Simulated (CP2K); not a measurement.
# Si2H2F3 (SMILES F[Si](F)(F)[SiH2]), step by step

Wanted: a structure relaxation (GFN0-xTB), then a geometry optimisation, then a band of images between two shapes (GFN0-xTB) of Si2H2F3. 

The calculation is run with CP2K 2026.2.

1 further run of the same task is left out (set aside as unsound or not needed).

**1. The system as given**

Si2H2F3 has 7 atoms, charge 0, and is taken as a doublet. SMILES: `F[Si](F)(F)[SiH2]`. The shape is that of a PBE0-D4/def2-TZVP optimisation. The run starts from this shape.

Bond lengths: F1–Si2 1.580 Å, Si2–F3 1.581 Å, Si2–F4 1.580 Å, Si2–Si5 2.311 Å, Si5–H6 1.484 Å, Si5–H7 1.484 Å. Angles: F1–Si2–F3 106.6°, F1–Si2–F4 107.6°, F1–Si2–Si5 110.4°, F3–Si2–F4 106.6°, F3–Si2–Si5 114.8°, F4–Si2–Si5 110.4°, Si2–Si5–H6 113.2°, Si2–Si5–H7 113.2°, H6–Si5–H7 112.2°.

**2. A structure relaxation at GFN0-xTB (run 1)**

Contents of qs.inp:

```
&global
  project_name qs
  run_type GEO_OPT
  print_level LOW
&end global

&motion
  &geo_opt
    optimizer BFGS
    max_iter 100
    max_force 4.5E-04
    rms_force 3.0E-04
  &end geo_opt
  ! extra output
  &print
    &trajectory
      &each
        geo_opt 1
      &end each
    &end trajectory
    &forces ON
      &each
        geo_opt 1
      &end each
    &end forces
    &restart OFF
    &end restart
    &restart_history OFF
    &end restart_history
  &end print
&end motion

&force_eval
  method Quickstep
  &dft
    multiplicity 2
    unrestricted_kohn_sham T
    ! Quickstep
    &qs
      method XTB
      eps_default 1.0E-10
      &xtb
        gfn_type 0
        check_atomic_charges F
      &end xtb
    &end qs
    ! cluster boundary conditions
    &poisson
      periodic NONE
      poisson_solver ANALYTIC
    &end poisson
    &scf
      scf_guess ATOMIC
      eps_scf 1.0E-06
      max_scf 150
      added_mos 8
      &diagonalization
        algorithm STANDARD
      &end diagonalization
      &mixing
        method DIRECT_P_MIXING
        alpha 0.4
      &end mixing
      &smear ON
        method FERMI_DIRAC
        electronic_temperature [K] 300
      &end smear
    &end scf
    &print
      &moments
        periodic F
        reference COM
        max_moment 1
      &end moments
      &mulliken OFF
      &end mulliken
      &hirshfeld OFF
      &end hirshfeld
    &end print
  &end dft
  &subsys
    &cell
      abc 15.1 15.7 15.3
      periodic NONE
    &end cell
    &coord
      F      0.541000    -1.122900     1.740900
      Si     0.348100    -0.838500     0.198300
      F     -0.739700    -1.863500    -0.318400
      F      1.701000    -1.209700    -0.529600
      Si    -0.171300     1.385900    -0.152100
      H     -1.367400     1.832600     0.604300
      H     -0.250400     1.748100    -1.589000
    &end coord
    &topology
      &center_coordinates
      &end center_coordinates
    &end topology
  &end subsys
&end force_eval
```

The run is started by

```sh
$ OMP_NUM_THREADS=1 cp2k.psmp -i qs.inp -o qs.out
```

What it wrote:

```text
CP2K| version string:                                       CP2K version 2026.2
[...]
 GLOBAL| Method name                                                        CP2K
[...]
 GLOBAL| Run type                                                        GEO_OPT
[...]
                             - Atoms:                                          7
[...]
                             - Spherical basis functions:                     34
[...]
 Number of electrons:                                                         16
[...]
 ENERGY| Total FORCE_EVAL ( QS ) energy [hartree]            -16.334709229312260
[...]
 OPT| Step number                                                              0
[...]
 OPT| Total energy [hartree]                                      -16.3347092293
[...]
 OPT| Step number                                                             14
[...]
 OPT| Total energy [hartree]                                      -16.3439974997
[...]
 OPT| Step number                                                             15
[...]
 OPT| Total energy [hartree]                                      -16.3439979786
[...]
 ***                    GEOMETRY OPTIMIZATION COMPLETED                      ***
[...]
  Fermi energy:                                                -0.31434035375717
[...]
 TB_DIPOLE| Moment [Debye]         -0.76926795       3.82511275      -0.53954175
 TB_DIPOLE| Derivative [a.u.]       0.00000000       0.00000000       0.00000000
 ENERGY| Total FORCE_EVAL ( QS ) energy [hartree]            -16.343997978581182
[...]
```

Wall time 0.46 s (1 thread of Arm Neoverse V1, shared host).

**3. A structure relaxation at GFN0-xTB (run 2)**

Contents of job.inp:

```
&GLOBAL
   PROJECT job
   RUN_TYPE GEO_OPT
   PRINT_LEVEL LOW
&END GLOBAL

&FORCE_EVAL
   METHOD QS
   &DFT
      MULTIPLICITY 2
      UKS T
      &QS
         METHOD XTB
         EPS_DEFAULT 1.0E-10
         &XTB
            GFN_TYPE 0
            CHECK_ATOMIC_CHARGES F
         &END XTB
      &END QS
      &POISSON
         PERIODIC NONE
         POISSON_SOLVER ANALYTIC
      &END POISSON
      &SCF
         SCF_GUESS ATOMIC
         EPS_SCF 1.0E-06
         MAX_SCF 150
         ADDED_MOS 8
         &DIAGONALIZATION
            ALGORITHM STANDARD
         &END DIAGONALIZATION
         &MIXING
            METHOD DIRECT_P_MIXING
            ALPHA 0.4
         &END MIXING
         &SMEAR ON
            METHOD FERMI_DIRAC
            ELECTRONIC_TEMPERATURE [K] 300
         &END SMEAR
      &END SCF
      &PRINT
         &MOMENTS
            PERIODIC F
            REFERENCE COM
            MAX_MOMENT 1
         &END MOMENTS
         &MULLIKEN OFF
         &END MULLIKEN
         &HIRSHFELD OFF
         &END HIRSHFELD
      &END PRINT
   &END DFT
   &SUBSYS
      &CELL
         ABC 15.1 15.4 14.7
         PERIODIC NONE
      &END CELL
      &COORD
         F      0.402881    -1.614828    -1.177208
         Si     0.348100    -0.838500     0.198300
         F      1.734274    -1.091329     0.916291
         F     -0.757119    -1.528027     1.093292
         Si    -0.171300     1.385900    -0.152100
         H     -1.367400     1.832600     0.604300
         H     -0.250400     1.748100    -1.589000
      &END COORD
      &TOPOLOGY
         &CENTER_COORDINATES
         &END CENTER_COORDINATES
      &END TOPOLOGY
   &END SUBSYS
&END FORCE_EVAL

# ionic moves
&MOTION
   &GEO_OPT
      OPTIMIZER BFGS
      MAX_ITER 100
      MAX_FORCE 4.5E-04
      RMS_FORCE 3.0E-04
   &END GEO_OPT
   &PRINT
      &TRAJECTORY
         &EACH
            GEO_OPT 1
         &END EACH
      &END TRAJECTORY
      &FORCES ON
         &EACH
            GEO_OPT 1
         &END EACH
      &END FORCES
      &RESTART OFF
      &END RESTART
      &RESTART_HISTORY OFF
      &END RESTART_HISTORY
   &END PRINT
&END MOTION
```

The run is started by

```sh
$ OMP_NUM_THREADS=1 cp2k.psmp job.inp > job.out
```

What it wrote:

```text
CP2K| version string:                                       CP2K version 2026.2
[...]
 GLOBAL| Method name                                                        CP2K
[...]
 GLOBAL| Run type                                                        GEO_OPT
[...]
                             - Atoms:                                          7
[...]
                             - Spherical basis functions:                     34
[...]
 Number of electrons:                                                         16
[...]
 ENERGY| Total FORCE_EVAL ( QS ) energy [hartree]            -16.334755371712291
[...]
 OPT| Step number                                                              0
[...]
 OPT| Total energy [hartree]                                      -16.3347553717
[...]
 OPT| Step number                                                             14
[...]
 OPT| Total energy [hartree]                                      -16.3438003859
[...]
 OPT| Step number                                                             15
[...]
 OPT| Total energy [hartree]                                      -16.3438006671
[...]
 ***                    GEOMETRY OPTIMIZATION COMPLETED                      ***
[...]
  Fermi energy:                                                -0.31372354800690
[...]
 TB_DIPOLE| Moment [Debye]         -0.76476622       3.77217663      -0.53497150
 TB_DIPOLE| Derivative [a.u.]       0.00000000       0.00000000       0.00000000
 ENERGY| Total FORCE_EVAL ( QS ) energy [hartree]            -16.343800667139966
[...]
```

Wall time 0.46 s (1 thread of Arm Neoverse V1, shared host).

**4. A band of images between two shapes at GFN0-xTB (band type D-NEB, end cart set, images 7, spring 0.05 Eh/bohr^2) (run 3)**

Contents of start.xyz:

```xyz
7

F      7.872594     6.880669     9.224460
Si     7.597481     7.291715     7.668306
F      6.687497     5.996230     7.252757
F      9.005595     6.795973     7.006662
Si     6.992773     9.416588     7.278431
H      6.001937    10.103770     8.063964
H      7.065541    10.023392     5.975539
```

Contents of end.xyz:

```xyz
7

F      7.769187     6.004866     6.418807
Si     7.568026     7.012572     7.685951
F      8.997827     6.709615     8.427914
F      6.629563     6.089623     8.649846
Si     6.965668     9.137781     7.297115
H      5.994405     9.838182     8.094374
H      7.059992     9.757317     6.002197
```

Contents of qs.inp:

```
&FORCE_EVAL
  METHOD Quickstep
  &DFT
    CHARGE 0
    MULTIPLICITY 2
    UKS T
    &QS
      METHOD XTB
      EPS_DEFAULT 1.0E-10
      &XTB
        GFN_TYPE 0
        CHECK_ATOMIC_CHARGES F
      &END
    &END
    &POISSON
      PERIODIC NONE
      POISSON_SOLVER ANALYTIC
    &END
    &SCF
      SCF_GUESS ATOMIC
      EPS_SCF 1.0E-06
      MAX_SCF 150
      ADDED_MOS 8
      &DIAGONALIZATION
        ALGORITHM STANDARD
      &END
      &MIXING
        METHOD DIRECT_P_MIXING
        ALPHA 0.4
      &END
      &SMEAR ON
        METHOD FERMI_DIRAC
        ELECTRONIC_TEMPERATURE [K] 300
      &END
    &END
    &PRINT
      &MULLIKEN OFF
      &END
      &HIRSHFELD OFF
      &END
    &END
  &END
  &SUBSYS
    &CELL
      ABC [angstrom] 15 16.1 15.2
      PERIODIC NONE
    &END
    &TOPOLOGY
      COORD_FILE_NAME start.xyz
      COORD_FILE_FORMAT XYZ
    &END
  &END
&END

&MOTION
  &BAND
    BAND_TYPE D-NEB
    NUMBER_OF_REPLICA 7
    K_SPRING 0.05
    ROTATE_FRAMES T
    ALIGN_FRAMES T
    &CONVERGENCE_CONTROL
      MAX_FORCE 0.001
      RMS_FORCE 0.0007
      MAX_DR 0.005
      RMS_DR 0.003
    &END
    &OPTIMIZE_BAND
      OPT_TYPE DIIS
      &DIIS
        MAX_STEPS 60
        N_DIIS 3
        NO_LS T
        STEPSIZE 1.0
        MAX_STEPSIZE 2.0
      &END
    &END
    &REPLICA
      COORD_FILE_NAME start.xyz
    &END
    &REPLICA
      COORD_FILE_NAME end.xyz
    &END
    &PROGRAM_RUN_INFO
      INITIAL_CONFIGURATION_INFO T
    &END
    &CONVERGENCE_INFO ON
    &END
  &END
  &PRINT
    &RESTART OFF
    &END
    &RESTART_HISTORY OFF
    &END
  &END
&END

&GLOBAL
  PROJECT qs
  RUN_TYPE BAND
  PRINT_LEVEL LOW
&END
```

The run is started by

```sh
$ OMP_NUM_THREADS=1 cp2k.psmp -i qs.inp -o qs.out
```

What it wrote:

```text
CP2K| version string:                                       CP2K version 2026.2
 CP2K| Input file name                                                    qs.inp

[... 243 lines left out ...]
 BAND TOTAL ENERGY [au]        =                             -113.93566538890106
[... 143 lines left out ...]
 BAND TOTAL ENERGY [au]        =                             -114.09912407775705
[... 143 lines left out ...]
 BAND TOTAL ENERGY [au]        =                             -114.11288582070009
[... 143 lines left out ...]
 BAND TOTAL ENERGY [au]        =                             -114.11670190253329
[... 143 lines left out ...]
 BAND TOTAL ENERGY [au]        =                             -114.12277017508582
[... 143 lines left out ...]
 BAND TOTAL ENERGY [au]        =                             -114.09293987164747
[... 143 lines left out ...]
 BAND TOTAL ENERGY [au]        =                             -114.06971738673467
[... 143 lines left out ...]
 BAND TOTAL ENERGY [au]        =                             -114.04874659575121
[... 8 lines left out ...]
 dump_neb_final: Band task not yet converged, writing XYZ trajectory anyway:
  qs-FINAL-1.xyz

 dump_neb_final: Done!

 MEMORY| Estimated peak process memory [MiB]                                 147

 -------------------------------------------------------------------------------
 -                                                                             -
 -                                T I M I N G                                  -
 -                                                                             -
 -------------------------------------------------------------------------------
 SUBROUTINE                       CALLS  ASD         SELF TIME        TOTAL TIME
                                MAXIMUM       AVERAGE  MAXIMUM  AVERAGE  MAXIMUM
 CP2K                                 1  1.0    0.002    0.002    5.620    5.620
 neb                                  1  2.0    5.590    5.590    5.607    5.607
 -------------------------------------------------------------------------------

 -------------------------------------------------------------------------------
```

Wall time 6 s (1 thread of Arm Neoverse V1, shared host).

No converged result was reached.

**5. Summary of results**

| quantity | value |
| --- | --- |
| run 1, GFN0-xTB | no result (the spin typed was ignored) |
| run 2, GFN0-xTB | no result (the spin typed was ignored) |
| run 3, GFN0-xTB | no result (not converged) |

In words: 1 of the 3 runs did not end normally. 2 of the 3 runs ended normally but are set aside, since settings or state are in doubt.
